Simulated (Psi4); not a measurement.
**SbClF2 (SMILES [F][Sb]([F])[Cl]): TPSS/def2-SVPD (core potential)**

What is the vertical ionisation energy of SbClF2 at TPSS/def2-SVPD (core potential)? 

The results are computed with Psi4 1.11.

6 further runs of the same task are left out: 6 that didn't finish.

### Step 1. The structure to begin with

The species is SbClF2 (4 atoms), meant as a singlet with charge 0. SMILES: `[F][Sb]([F])[Cl]`. Geometry: relaxed at PBE0-D4/def2-TZVP.

Bond lengths: F1–Sb2 1.892 Å, Sb2–F3 1.892 Å, Sb2–Cl4 2.320 Å. Angles: F1–Sb2–F3 94.2°, F1–Sb2–Cl4 96.2°, F3–Sb2–Cl4 96.2°.

### Step 2. Energy and gradient at TPSS/def2-SVPD (core potential)

input.dat reads:

```
memory 1.6 GB

molecule mol {
  0 1
  F
  Sb 1 1.892056
  F 2 1.892083 1 94.24103
  Cl 2 2.32046 1 96.22553 3 96.74819
  symmetry c1
}

set {
  puream true
  e_convergence 1e-09
  d_convergence 1e-08
  scf_type pk
  dft_radial_points 99
  dft_spherical_points 590
}

result, w = gradient("tpss/def2-SVPD", return_wfn=True)
oeprop(w, "WIBERG_LOWDIN_INDICES", "MULLIKEN_CHARGES", "LOWDIN_CHARGES", title="TPSS")
```

On the command line:

```console
$ psi4 -i input.dat -o output.dat -n 1
```

output.dat:

```text
Psi4 1.11 release

gradient() will perform analytic gradient computation.

   => Loading Basis Set <=

    Name: DEF2-SVPD
    Role: ORBITAL
    Keyword: BASIS

    !!!  WARNING: ECP capability is in beta. Please check occupations closely.  !!!

         ---------------------------------------------------------
                                   SCF
                              RKS Reference
                        1 Threads,   1525 MiB Core
         ---------------------------------------------------------

  ==> Geometry <==

    Molecular point group: c1
    Full point group: C1

    Geometry (in Angstrom), charge = 0, multiplicity = 1:

       Center              X                  Y                   Z               Mass
    ------------   -----------------  -----------------  -----------------  -----------------
         F           -0.413197921041     0.136016605267    -1.765742737857    18.998403162730
         SB          -0.413197921041     0.136016605267     0.126313262143   120.903812000000
         F           -0.413197921041    -1.750885445779     0.266237272412    18.998403162730
         CL           1.877596778517     0.407076644590     0.377949331026    34.968852682000

  Running in c1 symmetry.

  Rotational constants: A =      0.14564  B =      0.07971  C =      0.06971 [cm^-1]
  Rotational constants: A =   4366.29095  B =   2389.56128  C =   2089.77575 [MHz]
  Nuclear repulsion =  271.833225810931481

  Charge       = 0
  Multiplicity = 1
  Electrons    = 58
  Nalpha       = 29
  Nbeta        = 29

  ==> Algorithm <==

  SCF Algorithm Type is PK.
  DIIS enabled.
  MOM disabled.
  Fractional occupation disabled.
  Guess Type is SAD.
  Energy threshold   = 1.00e-09
  Density threshold  = 1.00e-08
  Integral threshold = 1.00e-12

  ==> Primary Basis <==

  Basis Set: DEF2-SVPD
    Blend: DEF2-SVPD
    Number of shells: 41
    Number of basis functions: 105
    Number of Cartesian functions: 114
    Spherical Harmonics?: true
    Max angular momentum: 2

  Core potential: DEF2-SVPD
    Number of shells: 4
    Number of ECP primitives: 18
    Number of ECP core electrons: 28
    Max angular momentum: 3

  ==> DFT Potential <==

   => LibXC <=

    Version 7.1.2

   => Composite Functional: TPSS <=

    TPSS Meta-GGA XC Functional

    Deriv               =              1
    GGA                 =           TRUE
    Meta                =           TRUE

    Exchange Hybrid     =          FALSE
    MP2 Hybrid          =          FALSE

   => Exchange Functionals <=

    1.0000   XC_MGGA_X_TPSS

   => Correlation Functionals <=

    1.0000   XC_MGGA_C_TPSS

   => LibXC Density Thresholds  <==

    XC_MGGA_C_TPSS:  1.00E-15
    XC_MGGA_X_TPSS:  1.00E-15

   => Molecular Quadrature <=

    Radial Scheme          =       TREUTLER
    Pruning Scheme         =           NONE
    Nuclear Scheme         =       TREUTLER

    Blocking Scheme        =         OCTREE
    BS radius alpha        =              1
    Pruning alpha          =              1
    Radial Points          =             99
    Spherical Points       =            590
    Total Points           =         223875
    Total Blocks           =           1716
    Max Points             =            256
    Max Functions          =            103
    Weights Tolerance      =       1.00E-15

  ==> Integral Setup <==

  Using in-core PK algorithm.
   Calculation information:
      Number of atoms:                   4
      Number of AO shells:              41
      Number of primitives:             76
      Number of atomic orbitals:       114
      Number of basis functions:       105

      Integral cutoff                 1.00e-12
      Number of threads:                 1

  Performing in-core PK
  Using 30974790 doubles for integral storage.
  We computed 340219 shell quartets total.
  Whereas there are 371091 unique shell quartets.

  ==> DiskJK: Disk-Based J/K Matrices <==

    J tasked:                  Yes
    K tasked:                   No
    wK tasked:                  No
    Memory [MiB]:              927
    Schwarz Cutoff:          1E-12

  Cached 14.3% of DFT collocation blocks in 0.196 [GiB].

  Minimum eigenvalue in the overlap matrix is 1.5996360677E-03.
  Reciprocal condition number of the overlap matrix is 2.5880013690E-04.
    Using symmetric orthogonalization.

  ==> Pre-Iterations <==

  SCF Guess: Superposition of Atomic Densities via on-the-fly atomic UHF (no occupation information).

   -------------------------
    Irrep   Nso     Nmo
   -------------------------
     A        105     105
   -------------------------
    Total     105     105
   -------------------------

  ==> Iterations <==

                        Total Energy        Delta E     RMS |[F,P]|

   @RKS iter SAD:  -898.47852862069192   -8.98479e+02   0.00000e+00
   @RKS iter   1:  -899.54938752963278   -1.07086e+00   7.98426e-03 ADIIS/DIIS
   @RKS iter   2:  -899.02321754998991    5.26170e-01   1.36469e-02 ADIIS/DIIS
   @RKS iter   3:  -899.83434571784244   -8.11128e-01   3.60587e-03 ADIIS/DIIS
   @RKS iter   4:  -899.88725303397780   -5.29073e-02   1.34049e-03 ADIIS/DIIS
   @RKS iter   5:  -899.89411993419833   -6.86690e-03   4.95311e-04 ADIIS/DIIS
   @RKS iter   6:  -899.89576264933305   -1.64272e-03   1.27118e-04 ADIIS/DIIS
   @RKS iter   7:  -899.89582692551028   -6.42762e-05   5.07084e-05 DIIS
   @RKS iter   8:  -899.89583896742067   -1.20419e-05   1.22292e-05 DIIS
   @RKS iter   9:  -899.89583973796823   -7.70548e-07   1.17812e-06 DIIS
   @RKS iter  10:  -899.89583974864513   -1.06769e-08   3.37559e-07 DIIS
   @RKS iter  11:  -899.89583974951699   -8.71864e-10   3.73127e-08 DIIS
   @RKS iter  12:  -899.89583974952438   -7.38964e-12   1.53312e-08 DIIS
   @RKS iter  13:  -899.89583974952609   -1.70530e-12   1.94316e-09 DIIS
  Energy and wave function converged.

  ==> Post-Iterations <==

   Electrons on quadrature grid:
      Ntotal   =   57.9999992104 ; deviation = -7.896e-07

    Orbital Energies [Eh]
    ---------------------

    Doubly Occupied:

       1A   -100.994880     2A    -24.427669     3A    -24.427660
       4A     -9.266012     5A     -7.050680     6A     -7.043880
       7A     -7.043552     8A     -5.632144     9A     -3.892646
      10A     -3.892645    11A     -3.886901    12A     -1.321229
      13A     -1.316020    14A     -1.309786    15A     -1.309084
      16A     -1.305762    17A     -1.085716    18A     -1.061580
      19A     -0.780060    20A     -0.559517    21A     -0.430504
      22A     -0.416267    23A     -0.398340    24A     -0.371272
      25A     -0.370312    26A     -0.362200    27A     -0.317917
      28A     -0.313070    29A     -0.299191

    Virtual:

      30A     -0.095639    31A     -0.092407    32A     -0.055840
      33A      0.009461    34A      0.066199    35A      0.069164
      36A      0.071819    37A      0.075902    38A      0.092071
      39A      0.102871    40A      0.108850    41A      0.110947
      42A      0.141503    43A      0.159196    44A      0.167356
      45A      0.187541    46A      0.193310    47A      0.212545
      48A      0.216769    49A      0.248350    50A      0.255089
      51A      0.261234    52A      0.280434    53A      0.291243
      54A      0.325882    55A      0.387179    56A      0.397153
      57A      0.418219    58A      0.440955    59A      0.465615
      60A      0.478010    61A      0.485744    62A      0.486847
      63A      0.531516    64A      0.556845    65A      0.605353
      66A      0.629646    67A      0.633814    68A      0.649891
      69A      0.753580    70A      0.772726    71A      0.773348
      72A      0.799398    73A      0.824052    74A      0.835707
      75A      0.854830    76A      0.924314    77A      0.931275
      78A      0.964700    79A      0.977093    80A      1.070067
      81A      1.078980    82A      1.086831    83A      1.288499
      84A      1.333149    85A      1.357401    86A      1.424589
      87A      1.562773    88A      1.728539    89A      1.776008
      90A      1.826150    91A      1.884293    92A      3.247303
      93A      3.265979    94A      3.274262    95A      3.290146
      96A      3.291831    97A      3.299546    98A      3.311554
      99A      3.323347   100A      3.325319   101A      3.383615
     102A     18.794105   103A     19.217134   104A     19.429432
     105A     54.802035

    Final Occupation by Irrep:
              A
    DOCC [    29 ]
    NA   [    29 ]
    NB   [    29 ]

  @RKS Final Energy:  -899.89583974952609

   => Energetics <=

    Nuclear Repulsion Energy =            271.8332258109314807
    One-Electron Energy =               -1875.0232007488509680
    Two-Electron Energy =                 771.8196397359082539
    DFT Exchange-Correlation Energy =     -68.5255045475148421
    Empirical Dispersion Energy =           0.0000000000000000
    VV10 Nonlocal Energy =                  0.0000000000000000
    Total Energy =                       -899.8958397495260897

Computation Completed

Properties will be evaluated at   0.000000,   0.000000,   0.000000 [a0]

Properties computed using the SCF density matrix

 Multipole Moments:

 ------------------------------------------------------------------------------------
     Multipole            Electronic (a.u.)      Nuclear  (a.u.)        Total (a.u.)
 ------------------------------------------------------------------------------------

 L = 1.  Multiply by 2.5417464519 to convert [e a0] to [Debye]
 Dipole X            :        -29.0431959           28.3043755           -0.7388204
 Dipole Y            :          9.2395189           -8.4756762            0.7638427
 Dipole Z            :          8.5803603           -7.8710977            0.7092625
 Magnitude           :                                                    1.2776402

 ------------------------------------------------------------------------------------

	total time  =         19 seconds =       0.32 minutes

         ------------------------------------------------------------
                                   SCF GRAD
         ------------------------------------------------------------

  ==> Geometry <==

    Molecular point group: c1
    Full point group: C1

    Geometry (in Angstrom), charge = 0, multiplicity = 1:

       Center              X                  Y                   Z               Mass
    ------------   -----------------  -----------------  -----------------  -----------------
         F           -0.413197921041     0.136016605267    -1.765742737857    18.998403162730
         SB          -0.413197921041     0.136016605267     0.126313262143   120.903812000000
         F           -0.413197921041    -1.750885445779     0.266237272412    18.998403162730
         CL           1.877596778517     0.407076644590     0.377949331026    34.968852682000

  Nuclear repulsion =  271.833225810931481

  ==> Basis Set <==

  Basis Set: DEF2-SVPD
    Blend: DEF2-SVPD
    Number of shells: 41
    Number of basis functions: 105
    Number of Cartesian functions: 114
    Spherical Harmonics?: true
    Max angular momentum: 2

  Core potential: DEF2-SVPD
    Number of shells: 4
    Number of ECP primitives: 18
    Number of ECP core electrons: 28
    Max angular momentum: 3

  ==> DirectJKGrad: Integral-Direct SCF Gradients <==

    Gradient:                    1
    J tasked:                  Yes
    K tasked:                   No
    wK tasked:                  No
    Integrals threads:           1
    Schwarz Cutoff:          1E-12

  ==> DFT Potential <==

   => LibXC <=

    Version 7.1.2

   => Composite Functional: TPSS <=

    TPSS Meta-GGA XC Functional

    Deriv               =              1
    GGA                 =           TRUE
    Meta                =           TRUE

    Exchange Hybrid     =          FALSE
    MP2 Hybrid          =          FALSE

   => Exchange Functionals <=

    1.0000   XC_MGGA_X_TPSS

   => Correlation Functionals <=

    1.0000   XC_MGGA_C_TPSS

   => LibXC Density Thresholds  <==

    XC_MGGA_C_TPSS:  1.00E-15
    XC_MGGA_X_TPSS:  1.00E-15

   => Molecular Quadrature <=

    Radial Scheme          =       TREUTLER
    Pruning Scheme         =           NONE
    Nuclear Scheme         =       TREUTLER

    Blocking Scheme        =         OCTREE
    BS radius alpha        =              1
    Pruning alpha          =              1
    Radial Points          =             99
    Spherical Points       =            590
    Total Points           =         223875
    Total Blocks           =           1716
    Max Points             =            256
    Max Functions          =            103
    Weights Tolerance      =       1.00E-15

  -Total Gradient:
     Atom            X                  Y                   Z
    ------   -----------------  -----------------  -----------------
       1        0.000124946233     0.000233269061     0.032296554935
       2        0.019606211927    -0.029709846375    -0.027602751471
       3        0.000123888456     0.032210504339    -0.002154773760
       4       -0.019982757872    -0.002507377116    -0.002328688152

	total time  =          6 seconds =       0.10 minutes

Properties will be evaluated at   0.000000,   0.000000,   0.000000 [a0]

Properties computed using the TPSS density matrix

  Mulliken Charges: (a.u.)
   Center  Symbol    Alpha    Beta     Spin     Total
       1     F     4.79407  4.79407  0.00000 -0.58815
       2    SB    10.67496 10.67496  0.00000  1.65007
       3     F     4.79407  4.79407  0.00000 -0.58814
       4    CL     8.73689  8.73689  0.00000 -0.47378

   Total alpha = 29.00000, Total beta = 29.00000, Total charge =  0.00000

  Lowdin Charges: (a.u.)
   Center  Symbol    Alpha    Beta     Spin     Total
       1     F     4.80969  4.80969  0.00000 -0.61939
       2    SB    10.77768 10.77768  0.00000  1.44464
       3     F     4.80969  4.80969  0.00000 -0.61939
       4    CL     8.60293  8.60293  0.00000 -0.20587

  Total alpha = 29.00000, Total beta = 29.00000, Total charge =  0.00000

  Wiberg Bond Indices using Orthogonal Lowdin Orbitals:

  Irrep: 1 Size: 4 x 4

                 1                   2                   3                   4

    1     0.00000000000000     1.41294629685714     0.17781047501991     0.20430022570060
    2     1.41294629685714     0.00000000000000     1.41291246454762     1.71434090998348
    3     0.17781047501991     1.41291246454762     0.00000000000000     0.20428428370948
    4     0.20430022570060     1.71434090998348     0.20428428370948     0.00000000000000

  Atomic Valences:

 #  #
 Irrep: 1
      1:    1.795056997577654
      2:    4.540199671388237
      3:    1.795007223277012
      4:    2.122925419393554

    Psi4 run time: 0:00:24.27
```

Run time: 25 s. Hardware: 1 thread of Intel Xeon 6975P-C (Granite Rapids), shared host; peak memory 0.65 GiB.

(Part 1 of 2 ends here.)
